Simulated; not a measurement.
# BCl2I (BICl2): an energy map over bond length B1–Cl3 and bond length B1–I4

Aim: map the energy of BCl2I (BCl₂I) over two coordinates, and find its wells, ridges and stiffness.

Computed with an electronic-structure code. Level: RKS B3LYP-D4/def2-TZVP.

## Step 1: Where the work starts

4 atoms, charge 0, spin multiplicity 1.

Atoms are counted from 1 here; the program's logs count them from 0.

Bond lengths: B1–Cl2 1.714 Å, B1–Cl3 1.714 Å, B1–I4 2.119 Å. Angles: Cl2–B1–Cl3 120.1°, Cl2–B1–I4 120.0°, Cl3–B1–I4 119.9°.

Coordinates:

```mol
BCl2I
  3D, bonds by distance, orders not assigned

  4  3  0  0  0  0  0  0  0  0999 V2000
    0.0525    0.0870    0.0089 B   0  0
    1.7657    0.0613    0.0345 Cl  0  0
   -0.7843    1.5824    0.0069 Cl  0  0
   -1.0340   -1.7308   -0.0503 I   0  0
  1  2  8  0
  1  3  8  0
  1  4  8  0
M  END
```

## Step 2: The minimum at this level

File input.yaml:

```yaml
crystal:
  periodic: [false, false, false]
  atoms:
    - { symbol: B, position_ang: [0.05255, 0.08704, 0.00893] }
    - { symbol: Cl, position_ang: [1.76574, 0.06132, 0.03455] }
    - { symbol: Cl, position_ang: [-0.78425, 1.58241, 0.00685] }
    - { symbol: I, position_ang: [-1.03404, -1.73078, -0.05034] }
basis:
  gaussian: { orbitals: def2-TZVP }
hamiltonian:
  xc: { name: B3LYP }
  dispersion: d4
output:
  forces: true
relax:
  f_tol: 0.003
  max_steps: 120
```

The run is started by

```bash
> dft run input.yaml --threads 1 --pin off --max-ram 2560MiB --backend cpu --events-out ev --progress --plain --runs-dir out
```

Output (excerpt; [...] marks lines left out):

```text
Warning: RAYON_NUM_THREADS=1 ignored (pool sized by the plan → 1); use --threads N
[...]
Functional definition: B3LYP
[...]
1106 factors; their error is unknown
[...]
mean field -33829.82231604 eV, -1243.2230394373 hartree, gradient 4.3e-5 eV, S^2 0.000000; 0 other end points of the search recorded, 0 dependent functions left out
[...]
reference -33829.82254966 eV, -1243.2230480228 hartree; 32, 32 occupied and 123, 123 virtual orbitals, 1106 factors
relax step   1: F+E_penalty+E_count = -33830.09740169 eV  Δ(F+E_penalty+E_count) = +0.000e0 eV  max|allowed force component| = 8.055e-1 eV/Å  Δτ_max = 0.0000 Å  (27 SCF iters, accepted)
[...]
relax step   4: F+E_penalty+E_count = -33830.12267780 eV  Δ(F+E_penalty+E_count) = -8.928e-3 eV  max|allowed force component| = 5.232e-3 eV/Å  Δτ_max = 0.0237 Å  (31 SCF iters, accepted)
[...]
relax step   5: F+E_penalty+E_count = -33830.12268128 eV  Δ(F+E_penalty+E_count) = -3.476e-6 eV  max|allowed force component| = 9.272e-4 eV/Å  Δτ_max = 0.0006 Å  (33 SCF iters, accepted)
1106 factors; their error is unknown
[...]
mean field -33829.85035696 eV, -1243.2240699223 hartree, gradient 2.1e-5 eV, S^2 0.000000; 1 other end points of the search recorded, 0 dependent functions left out
[...]
reference -33829.85059202 eV, -1243.2240785605 hartree; 32, 32 occupied and 123, 123 virtual orbitals, 1106 factors
Total energy: -33830.12291634 eV, -1243.2340862945 hartree
Atom 0 at     0.050259     0.084204     0.001968 Å, force    -0.000491    -0.000927     0.000304 eV/Å
Atom 1 at     1.791897     0.057988     0.033938 Å, force     0.000247     0.000369    -0.000106 eV/Å
Atom 2 at    -0.799138     1.605228     0.005803 Å, force     0.000175     0.000409    -0.000107 eV/Å
Atom 3 at    -1.043018    -1.747431    -0.041719 Å, force     0.000070     0.000149    -0.000091 eV/Å
Dipole moment:    -0.007902    -0.013233    -0.000321 e Å
```

Run time: 35 s. Hardware: 1 thread of Arm Neoverse V2, shared host; peak memory 0.35 GiB.

Energy and force along the way:

```csv
step,energy from step 1 (eV),largest force component (eV/Å)
1,0.0000,0.8055
2,-0.0113,0.3622
3,-0.0163,0.4025
4,-0.0253,0.0052
5,-0.0253,0.0009
```

Bond lengths before and after, largest changes first:

```csv
bond,before (Å),after (Å),change (Å)
B1–Cl2,1.714,1.742,+0.029
B1–Cl3,1.714,1.742,+0.029
B1–I4,2.119,2.134,+0.015
```

## Step 3: Setting up the map

First coordinate, bond length B1–Cl3: 9 values from 1.429 to 2.613 Å. Second coordinate, bond length B1–I4: 9 values from 1.835 to 2.987 Å.

Nothing else is relaxed (all other coordinates rigid). Energies count from the relaxed molecule at the same level.

Of the runs on the grid, 3 are shown in the steps below; the others differ only in the two coordinates.

## Step 4: Point bond length B1–Cl3 = 1.577 Å, bond length B1–I4 = 2.555 Å

File input.yaml:

```yaml
crystal:
  periodic: [false, false, false]
  atoms:
    - { symbol: B, position_ang: [0.050259, 0.084204, 0.001968] }
    - { symbol: Cl, position_ang: [1.791897, 0.057988, 0.033938] }
    - { symbol: Cl, position_ang: [-0.718628, 1.461059, 0.00544] }
    - { symbol: I, position_ang: [-1.258976, -2.109239, -0.050349] }
basis:
  gaussian: { orbitals: def2-TZVP }
hamiltonian:
  xc: { name: B3LYP }
  dispersion: d4
output:
  forces: true
```

The run is started by

```bash
> dft run input.yaml --threads 1 --pin off --max-ram 2560MiB --backend cpu --events-out ev --progress --plain --runs-dir out
```

Output (excerpt; [...] marks lines left out):

```text
Warning: RAYON_NUM_THREADS=1 ignored (pool sized by the plan → 1); use --threads N
[...]
Functional definition: B3LYP
[...]
1106 factors; their error is unknown
[...]
mean field -33828.83547947 eV, -1243.1867738624 hartree, gradient 2.8e-5 eV, S^2 0.000000; 0 other end points of the search recorded, 0 dependent functions left out
[...]
reference -33828.83571962 eV, -1243.1867826877 hartree; 32, 32 occupied and 123, 123 virtual orbitals, 1106 factors
Total energy: -33829.09718806 eV, -1243.1963914755 hartree
Atom 0 at     0.050259     0.084204     0.001968 Å, force     1.801763    -5.402469    -0.035732 eV/Å
Atom 1 at     1.791897     0.057988     0.033938 Å, force    -0.132614    -0.630676    -0.010660 eV/Å
Atom 2 at    -0.718628     1.461059     0.005440 Å, force    -2.935976     4.033631    -0.002601 eV/Å
Atom 3 at    -1.258976    -2.109239    -0.050349 Å, force     1.266827     1.999514     0.048993 eV/Å
Dipole moment:     0.105832     0.463320     0.007895 e Å
```

Run time: 5.4 s. Hardware: 1 thread of Arm Neoverse V2, shared host; peak memory 0.34 GiB.

On the map this point reads 99 kJ/mol.

## Step 5: Point bond length B1–Cl3 = 2.613 Å, bond length B1–I4 = 2.843 Å

File input.yaml:

```yaml
crystal:
  periodic: [false, false, false]
  atoms:
    - { symbol: B, position_ang: [0.050259, 0.084204, 0.001968] }
    - { symbol: Cl, position_ang: [1.791897, 0.057988, 0.033938] }
    - { symbol: Cl, position_ang: [-1.223744, 2.365575, 0.007721] }
    - { symbol: I, position_ang: [-1.406554, -2.356484, -0.056246] }
basis:
  gaussian: { orbitals: def2-TZVP }
hamiltonian:
  xc: { name: B3LYP }
  dispersion: d4
output:
  forces: true
```

The run is started by

```bash
> dft run input.yaml --threads 1 --pin off --max-ram 2560MiB --backend cpu --events-out ev --progress --plain --runs-dir out
```

Output (excerpt; [...] marks lines left out):

```text
Warning: RAYON_NUM_THREADS=1 ignored (pool sized by the plan → 1); use --threads N
[...]
Functional definition: B3LYP
[...]
1106 factors; their error is unknown
[...]
mean field -33825.50250179 eV, -1243.0642891918 hartree, gradient 2.3e-5 eV, S^2 0.000000; 0 other end points of the search recorded, 0 dependent functions left out
[...]
reference -33825.50276035 eV, -1243.0642986935 hartree; 32, 32 occupied and 123, 123 virtual orbitals, 1106 factors
Total energy: -33825.71922352 eV, -1243.0722535685 hartree
Atom 0 at     0.050259     0.084204     0.001968 Å, force    -0.840102     0.146433    -0.013357 eV/Å
Atom 1 at     1.791897     0.057988     0.033938 Å, force    -1.907253     0.184121    -0.033064 eV/Å
Atom 2 at    -1.223744     2.365575     0.007721 Å, force     1.475157    -2.690681    -0.007318 eV/Å
Atom 3 at    -1.406554    -2.356484    -0.056246 Å, force     1.272198     2.360128     0.053738 eV/Å
Dipole moment:     0.576990    -0.442004     0.004998 e Å
```

It took 4.9 s on 1 thread of Arm Neoverse V2, shared host; peak memory 0.33 GiB.

Energy on the map's scale: 425 kJ/mol.

## Step 6: Point bond length B1–Cl3 = 1.725 Å, bond length B1–I4 = 2.123 Å

File input.yaml:

```yaml
crystal:
  periodic: [false, false, false]
  atoms:
    - { symbol: B, position_ang: [0.050259, 0.084204, 0.001968] }
    - { symbol: Cl, position_ang: [1.791897, 0.057988, 0.033938] }
    - { symbol: Cl, position_ang: [-0.790788, 1.590276, 0.005765] }
    - { symbol: I, position_ang: [-1.037611, -1.738371, -0.041503] }
basis:
  gaussian: { orbitals: def2-TZVP }
hamiltonian:
  xc: { name: B3LYP }
  dispersion: d4
output:
  forces: true
```

The run is started by

```bash
> dft run input.yaml --threads 1 --pin off --max-ram 2560MiB --backend cpu --events-out ev --progress --plain --runs-dir out
```

Output (excerpt; [...] marks lines left out):

```text
Warning: RAYON_NUM_THREADS=1 ignored (pool sized by the plan → 1); use --threads N
[...]
Functional definition: B3LYP
[...]
1106 factors; their error is unknown
[...]
mean field -33829.84463283 eV, -1243.2238595643 hartree, gradient 7.1e-5 eV, S^2 0.000000; 0 other end points of the search recorded, 0 dependent functions left out
[...]
reference -33829.84486733 eV, -1243.2238681818 hartree; 32, 32 occupied and 123, 123 virtual orbitals, 1106 factors
Total energy: -33830.11831024 eV, -1243.2339170236 hartree
Atom 0 at     0.050259     0.084204     0.001968 Å, force     0.216382    -0.196117     0.001801 eV/Å
Atom 1 at     1.791897     0.057988     0.033938 Å, force     0.067236    -0.011917     0.000978 eV/Å
Atom 2 at    -0.790788     1.590276     0.005765 Å, force    -0.200928     0.378419     0.001028 eV/Å
Atom 3 at    -1.037611    -1.738371    -0.041503 Å, force    -0.082690    -0.170385    -0.003807 eV/Å
Dipole moment:    -0.019335    -0.002348    -0.000393 e Å
```

Run time: 5.5 s. Hardware: 1 thread of Arm Neoverse V2, shared host; peak memory 0.34 GiB.

That is 0.44 kJ/mol from the zero.

## Step 7: The map

81 points were computed. Energies in kJ/mol, from the relaxed molecule at the same level:

| bond length B1–I4 (Å) ↓, bond length B1–Cl3 (Å) → | 1.429 | 1.577 | 1.725 | 1.873 | 2.021 | 2.169 | 2.317 | 2.465 | 2.613 |
| --- | --- | --- | --- | --- | --- | --- | --- | --- | --- |
| 2.987 | 333 | 203 | 179 | 206 | 254 | 309 | 364 | 415 | 461 |
| 2.843 | 300 | 168 | 143 | 169 | 217 | 272 | 327 | 379 | 425 |
| 2.699 | 267 | 133 | 106 | 130 | 178 | 232 | 288 | 340 | 387 |
| 2.555 | 236 | 99 | 70 | 93 | 138 | 192 | 247 | 299 | 346 |
| 2.411 | 209 | 68 | 36 | 57 | 101 | 154 | 207 | 259 | 306 |
| 2.267 | 191 | 46 | 10 | 28 | 70 | 122 | 174 | 225 | 272 |
| 2.123 | 191 | 40 | 0 | 15 | 55 | 104 | 155 | 205 | 251 |
| 1.979 | 224 | 67 | 22 | 32 | 68 | 115 | 163 | 212 | 257 |
| 1.835 | 315 | 150 | 98 | 103 | 135 | 178 | 224 | 270 | 314 |

On the same grid, largest force on an atom (eV/Å):

```
bond length B1–I4 (Å) ↓, bond length B1–Cl3 (Å) →  1.429  1.577  1.725  1.873  2.021  2.169  2.317  2.465  2.613
                                            2.987   15.0    5.2    2.5    2.9    3.8    3.9    3.7    3.4    3.0
                                            2.843   15.1    5.4    2.6    2.8    3.7    3.9    3.8    3.4    3.1
                                            2.699   15.3    5.6    2.7    2.8    3.7    3.9    3.8    3.5    3.1
                                            2.555   15.5    5.7    2.6    2.7    3.6    3.8    3.8    3.5    3.1
                                            2.411   15.8    5.7    2.2    2.5    3.5    3.8    3.7    3.5    3.2
                                            2.267   16.1    5.5    1.4    2.4    3.4    3.7    3.7    3.5    3.1
                                            2.123   16.6    5.8    0.4    2.1    3.2    3.5    3.6    3.4    3.1
                                            1.979   17.1    6.2    3.1    3.6    4.1    4.0    3.8    3.5    3.1
                                            1.835   17.7    8.9    8.3    7.9    8.3    8.2    8.0    7.8    7.5
```

## Step 8: Summary of results

| quantity | value |
| --- | --- |
| lowest point | bond length B1–Cl3 = 1.725 Å, bond length B1–I4 = 2.123 Å, 0.44 kJ/mol |
| highest computed point | bond length B1–Cl3 = 2.613 Å, bond length B1–I4 = 2.987 Å, 460 kJ/mol above the lowest |
| largest force on an atom (eV/Å) | 0.4 at bond length B1–Cl3 = 1.725 Å, bond length B1–I4 = 2.123 Å to 17.7 at bond length B1–Cl3 = 1.429 Å, bond length B1–I4 = 1.835 Å; 0.4 at the lowest point |
| time for the whole task | 7.8 min on 1 thread, shared host |

The lowest computed point is at bond length B1–Cl3 = 1.725 Å, bond length B1–I4 = 2.123 Å, 0.44 kJ/mol from the relaxed molecule at the same level. No other kind of well shows on this grid. The highest computed point, bond length B1–Cl3 = 2.613 Å, bond length B1–I4 = 2.987 Å, lies 460 kJ/mol above the lowest. Round the minimum the two coordinates are nearly uncoupled.
